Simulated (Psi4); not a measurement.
**wB97X/def2-SVP (core potential) run of CdHOF (SMILES [OH][Cd][F])**

Aim: the vertical ionisation energy of CdHOF at wB97X/def2-SVP (core potential), from 2 runs. 

The results are computed with Psi4 1.11.

1 further run of the same task is left out (it didn't finish).

### Step 1. Starting point

CdHOF: 4 atoms, total charge 0, spin state singlet. SMILES: `[OH][Cd][F]`. Geometry: relaxed at PBE0-D4/def2-TZVP.

Bond lengths: O1–Cd2 1.952 Å, Cd2–F3 1.928 Å, O1–H4 0.960 Å. Angles: O1–Cd2–F3 176.2°, Cd2–O1–H4 112.1°.

### Step 2. Energy and forces at wB97X/def2-SVP (core potential)

cdfho.in reads:

```
memory 1600 mb

molecule system {
  0 1
  O     -0.855700     0.706600    -0.796900
  Cd     0.572200    -0.196100     0.181200
  F      2.065500    -1.026500     1.074500
  H     -1.726600     0.455700    -0.479200
  symmetry c1
  no_reorient
  no_com
}

set globals {
  basis                def2-SVP
  reference            rks
  puream               true
  e_convergence        1e-09
  d_convergence        1e-08
  scf_type             pk
  dft_radial_points    99
  dft_spherical_points 590
}

gradient('wb97x')
```

On the command line:

```sh
$ psi4 -n 1 cdfho.in cdfho.out
```

cdfho.out:

```text
[...]
    !!!  WARNING: ECP capability is in beta. Please check occupations closely.  !!!
[...]
  Running in c1 symmetry.
[...]
  Nuclear repulsion =  112.371744168452153
[...]
  Multiplicity = 1
[...]
  Nalpha       = 19
  Nbeta        = 19
[...]
    Number of basis functions: 64
[...]
   @RKS iter   1:  -342.90946926391030   -1.16141e+00   1.38305e-02 ADIIS/DIIS
[...]
   @RKS iter  13:  -343.24622433851846   -3.12639e-12   8.19034e-09 DIIS
[...]
    Orbital Energies [Eh]
    ---------------------
    Doubly Occupied:
       1A    -24.659248     2A    -19.180558     3A     -4.306042
       4A     -2.821168     5A     -2.819948     6A     -2.813884
       7A     -1.172646     8A     -1.056870     9A     -0.684243
      10A     -0.668802    11A     -0.667697    12A     -0.665079
      13A     -0.665072    14A     -0.534998    15A     -0.466958
      16A     -0.443617    17A     -0.441394    18A     -0.413873
      19A     -0.388349
[...]
  @RKS Final Energy:  -343.24622433851846
   => Energetics <=
    Nuclear Repulsion Energy =            112.3717441684521532
    One-Electron Energy =                -765.4302692493704399
    Two-Electron Energy =                 334.3797000985817931
    DFT Exchange-Correlation Energy =     -24.5673993561819017
    Empirical Dispersion Energy =           0.0000000000000000
    VV10 Nonlocal Energy =                  0.0000000000000000
    Total Energy =                       -343.2462243385184593
[...]
 Multipole Moments:
 ------------------------------------------------------------------------------------
     Multipole            Electronic (a.u.)      Nuclear  (a.u.)        Total (a.u.)
 ------------------------------------------------------------------------------------
 L = 1.  Multiply by 2.5417464519 to convert [e a0] to [Debye]
 Dipole X            :        -41.3487909           40.5559793           -0.7928116
 Dipole Y            :         13.2836134          -13.3263486           -0.0427353
 Dipole Z            :        -12.0926425           12.1700252            0.0773827
 Magnitude           :                                                    0.7977247
[...]
  -Total Gradient:
     Atom            X                  Y                   Z
    ------   -----------------  -----------------  -----------------
       1       -0.002103665341    -0.000047264270     0.000130294457
       2       -0.002144001598     0.000729532241    -0.000755491450
       3        0.002018014096    -0.000974788939     0.001039426669
       4        0.002205133425     0.000330664427    -0.000456882553
[...]
```

Run time: 8.1 s. Hardware: 1 thread of Intel Xeon 6975P-C (Granite Rapids), shared host; peak memory 0.59 GiB.

### Step 3. The doublet cation: the energy at U-wB97X/def2-SVP (core potential)

input.in reads:

```
memory 1.6 GB

molecule {
  1 2
  O     -0.855700     0.706600    -0.796900
  Cd     0.572200    -0.196100     0.181200
  F      2.065500    -1.026500     1.074500
  H     -1.726600     0.455700    -0.479200
  units angstrom
  symmetry c1
}

set globals {
  reference uks
  puream true
  e_convergence 1e-09
  d_convergence 1e-08
  scf_type pk
  dft_radial_points 99
  dft_spherical_points 590
  maxiter 200
}

energy_value, wavefunction = energy('wb97x/def2-SVP', return_wfn=True)
oeprop(wavefunction, 'MULLIKEN_CHARGES', 'DIPOLE', 'LOWDIN_CHARGES', title='WB97X')
print_variables()
```

On the command line:

```sh
$ psi4 -n 1 input.in input.out
```

input.out:

```text
[...]
    !!!  WARNING: ECP capability is in beta. Please check occupations closely.  !!!
[...]
  Running in c1 symmetry.
[...]
  Nuclear repulsion =  112.371744168452153
[...]
  Multiplicity = 2
[...]
  Nalpha       = 19
  Nbeta        = 18
[...]
    Number of basis functions: 64
[...]
   @UKS iter   1:  -342.54675528322457   -8.41320e-01   1.13982e-02 ADIIS/DIIS
[...]
   @UKS iter  25:  -342.82074896725544   -2.12594e-11   8.65596e-09 DIIS
[...]
   @S^2 Observed:                7.552626681E-01
[...]
    Orbital Energies [Eh]
    ---------------------
    Alpha Occupied:
       1A    -24.877236     2A    -19.612627     3A     -4.579652
       4A     -3.095022     5A     -3.091469     6A     -3.091285
       7A     -1.478237     8A     -1.384129     9A     -1.000961
      10A     -0.961121    11A     -0.945567    12A     -0.934591
      13A     -0.934475    14A     -0.899305    15A     -0.841374
      16A     -0.788609    17A     -0.681307    18A     -0.649594
      19A     -0.647416
    Alpha Virtual:
      20A     -0.229856    21A     -0.137627    22A     -0.132635
      23A     -0.081650    24A      0.020572    25A      0.028876
[...]
  @UKS Final Energy:  -342.82074896725544
   => Energetics <=
    Nuclear Repulsion Energy =            112.3717441684521532
    One-Electron Energy =                -754.4696701549239606
    Two-Electron Energy =                 323.6758214945243139
    DFT Exchange-Correlation Energy =     -24.3986444753078935
    Empirical Dispersion Energy =           0.0000000000000000
    VV10 Nonlocal Energy =                  0.0000000000000000
    Total Energy =                       -342.8207489672554402
[...]
 Multipole Moments:
 ------------------------------------------------------------------------------------
     Multipole            Electronic (a.u.)      Nuclear  (a.u.)        Total (a.u.)
 ------------------------------------------------------------------------------------
 L = 1.  Multiply by 2.5417464519 to convert [e a0] to [Debye]
 Dipole X            :         -0.4589420           -2.0732762           -2.5322183
 Dipole Y            :         -0.1758061            1.0816228            0.9058167
 Dipole Z            :          0.2167874           -1.1585538           -0.9417664
 Magnitude           :                                                    2.8494836
[...]
  Mulliken Charges: (a.u.)
   Center  Symbol    Alpha    Beta     Spin     Total
       1     O     4.48688  3.57196  0.91492 -0.05884
       2    CD     9.46860  9.41245  0.05615  1.11895
       3     F     4.69481  4.65156  0.04324 -0.34637
       4     H     0.34971  0.36402 -0.01431  0.28627
   Total alpha = 19.00000, Total beta = 18.00000, Total charge =  1.00000
  Lowdin Charges: (a.u.)
   Center  Symbol    Alpha    Beta     Spin     Total
       1     O     4.33971  3.45057  0.88914  0.20972
       2    CD     9.58547  9.52181  0.06366  0.89273
[...]
```

It took 13 s on 1 thread of Intel Xeon 6975P-C (Granite Rapids), shared host; peak memory 0.59 GiB.

### Step 4. Results

At wB97X/def2-SVP (core potential):

| quantity | value |
| --- | --- |
| singlet CdHOF: total energy | -343.24622 Eh |
| singlet CdHOF: dipole moment | 2.03 D |
| singlet CdHOF: HOMO energy | -10.57 eV |
| singlet CdHOF: LUMO energy | 0.47 eV |
| singlet CdHOF: HOMO–LUMO gap | 11.03 eV |
| singlet CdHOF: largest force on an atom | 0.127 eV/Å |
| doublet cation: total energy | -342.82075 Eh |
| doublet cation: HOMO energy (highest over α and β) | -17.49 eV |
| doublet cation: LUMO energy (lowest over α and β) | -11.94 eV |
| doublet cation: ⟨S²⟩ | 0.755 |
| vertical ionisation energy (to the doublet cation) | 11.578 eV |

Removing an electron at fixed nuclei costs 11.58 eV (1117 kJ/mol). The negative HOMO energy of the first species, 10.57 eV, lies 1.01 eV below that difference.
